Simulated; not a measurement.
# Sn5Se2S8: band edges up the ladder, part 4 of 4

Aim: the gap, band edges and levels at named points of Sn5Se2S8.

DFT PBE+D3(BJ), scalar-relativistic, plane waves, PAW.

## Step 5: Band edges over the whole zone

Contents of input.yaml:

```yaml
crystal:
  lattice:
    - [0.0, 0.0003086727, -5.8626514133]
    - [0.0, -6.4127731681, 0.0003543579]
    - [-9.2570612525, 3.206386584, -0.000177179]
  atoms:
    - { symbol: Sn, position: [0.002524513, 0.8009851481, 0.5972208955] }
    - { symbol: Sn, position: [0.002524513, 0.4037642526, 0.8027791045] }
    - { symbol: Sn, position: [0.0031073563, 0.5988042132, 0.2] }
    - { symbol: Sn, position: [0.0040647495, 0.1969848015, 0.3974550098] }
    - { symbol: Sn, position: [0.0040647495, -0.0004702084, 0.0025449902] }
    - { symbol: Se, position: [0.7262591177, 0.4655854955, 0.5980635555] }
    - { symbol: Se, position: [0.7262591177, 0.0675219399, 0.8019364445] }
    - { symbol: S, position: [0.7532257732, 0.2660535327, 0.2] }
    - { symbol: S, position: [0.7527382576, 0.864920503, 0.3960694028] }
    - { symbol: S, position: [0.7527382576, 0.6688511001, 0.0039305972] }
    - { symbol: S, position: [0.2548537566, 0.5332990615, 0.399472331] }
    - { symbol: S, position: [0.2528772468, 0.1334662503, 0.5999290755] }
    - { symbol: S, position: [0.2548537566, 0.3338267306, 1.000527669] }
    - { symbol: S, position: [0.2570315882, 0.9328700045, 0.2] }
    - { symbol: S, position: [0.2528772468, 0.7335371748, 0.8000709245] }
basis:
  ecutwfc: 420
kpoints:
  mp_grid: { grid: [6, 6, 6] }
  band_path: { path: [VBM, CBM], npoints: 2 }
hamiltonian:
  xc: pbe
  dispersion: d3bj
scf:
  occupations: { method: gaussian, width: 0.02 }
output:
  forces: true
  stress: true
  eigenvalues: true
```

Started as:

```console
> dft run input.yaml --threads 4 --pin off --max-ram 10240MiB --backend cpu --events-out ev --progress --plain --runs-dir out
```

The log of the run, shortened:

```text
Warning: RAYON_NUM_THREADS=4 ignored (pool sized by the plan → 4); use --threads N
[...]
Pseudopotentials: kind: paw
Pseudopotential: Sn, paw, valence charge 14, recommended cutoff 420 eV (normal), Sn.paw
Pseudopotential: Se, paw, valence charge 16, recommended cutoff 420 eV (normal), Se.paw
Pseudopotential: S, paw, valence charge 6, recommended cutoff 420 eV (normal), S.paw
Functional definition: PBE
[...]
Crystal: 15 atoms, lattice volume = 348.027 Å³
[...]
  atom   5  Sn     0.00164862     0.00000992     0.00167028
  atom   6  Se     0.00101265     0.00189154     0.00406718
  atom   7  Se    -0.00101265     0.00189154     0.00406718
  atom   8  S      0.00000000    -0.00171826    -0.00171691
[...]
--- Stress (GPa, compression-positive) ---
       -0.002195      -0.000000      -0.000000
       -0.000000       0.003382       0.000665
       -0.000000       0.000665       0.011529
  P = ⅓ Tr σ = 0.0042 GPa (0.042 kbar)
--- Band table (eV; the first three rows and the last of 68) ---
[...]
```

Run time: 5.8 min. Hardware: 4 threads of AMD EPYC 7R43 (Zen 3), shared host; peak memory 1.9 GiB.

## Step 6: Levels with PBE+D3(BJ)

Edit input.yaml of step 5 so:

```diff
@@ -25,3 +25,5 @@
   mp_grid: { grid: [6, 6, 6] }
-  band_path: { path: [VBM, CBM], npoints: 2 }
+  band_path:
+    path: [[0.0, 0.0, 0.0], [0.0, 0.0, 0.5], [0.328125, -0.104167, -0.447917]]
+    npoints: 1
 hamiltonian:
@@ -31,2 +33,3 @@
   occupations: { method: gaussian, width: 0.02 }
+  n_extra_bands: 10
 output:
@@ -35 +38,5 @@
   eigenvalues: true
+  write_density: true
+  write_potential: true
+  elf: true
+  volumetric_format: npy
```

Started as:

```console
> dft run input.yaml --threads 4 --pin off --max-ram 10240MiB --backend cpu --events-out ev --progress --plain --runs-dir out
```

The log of the run, shortened:

```text
Warning: RAYON_NUM_THREADS=4 ignored (pool sized by the plan → 4); use --threads N
scf.n_extra_bands = 10 over 75 filled bands (N_el = 150.0): the run solves 85 bands
[...]
[... 4 set-up lines as earlier in the session ...]
[...]
  atom   5  Sn     0.00165118     0.00001112     0.00167300
  atom   6  Se     0.00101302     0.00188950     0.00407197
  atom   7  Se    -0.00101302     0.00188950     0.00407197
  atom   8  S      0.00000000    -0.00171452    -0.00172534
[...]
--- Stress (GPa, compression-positive) ---
       -0.002201      -0.000000      -0.000000
       -0.000000       0.003375       0.000664
       -0.000000       0.000664       0.011529
  P = ⅓ Tr σ = 0.0042 GPa (0.042 kbar)
--- Band table (eV; the first three rows and the last of 68) ---
[...]
```

Run time: 84 s. Hardware: 4 threads of AMD EPYC 7R43 (Zen 3), shared host; peak memory 1.8 GiB.

Levels at named points, in eV from the top of the last band filled by count:

```
  point  band 73  band 74  band 75  band 76  band 77  band 78
      Γ    -0.47    -0.43    -0.10     1.40     1.60     1.63
   top*    -0.45    -0.22     0.00     1.35     1.54     1.61
bottom*    -0.64    -0.55    -0.40     0.96     2.18     2.20
```

* Points where the relaxation's level has its edges, typed into the path; another level's edges can lie beside them.

## Step 7: The ladder

```
     level  k mesh  gap (eV)  least direct gap (eV)              top at             bottom at  CPU time (s)
PBE+D3(BJ)   6×6×6      0.96                   1.35  (0.00, 0.00, 0.50)  (0.33, -0.10, -0.45)           330
```

Gaps are by band count over the mesh and the named points; a gap of 0 means that the bands overlap or touch.

## Step 8: Summary of results

This closing draws on all 4 parts. Changes of volume or cell count from the first structure of part 1.

| quantity | value |
| --- | --- |
| relaxed cell (conventional) | a = 6.413 Å, b = 18.514 Å, c = 5.863 Å, α = 90.00°, β = 90.01°, γ = 90.00° |
| space group (0.01 Å) | Cm (No. 8) |
| volume | 23.20 Å³/atom |
| gap, PBE+D3(BJ) | 0.96 eV, indirect |

What this shows: The relaxed volume is 0.6 % larger than at the start. The shape changed too: the edges of the input's cell moved by -1.0, +0.8, +0.8 %. At PBE+D3(BJ) the gap is 0.96 eV, from (0.00, 0.00, 0.50) to (0.33, -0.10, -0.45).

The gaps are Kohn-Sham values of a semilocal functional, not quasiparticle or optical gaps. Such gaps usually fall short of the measured ones.
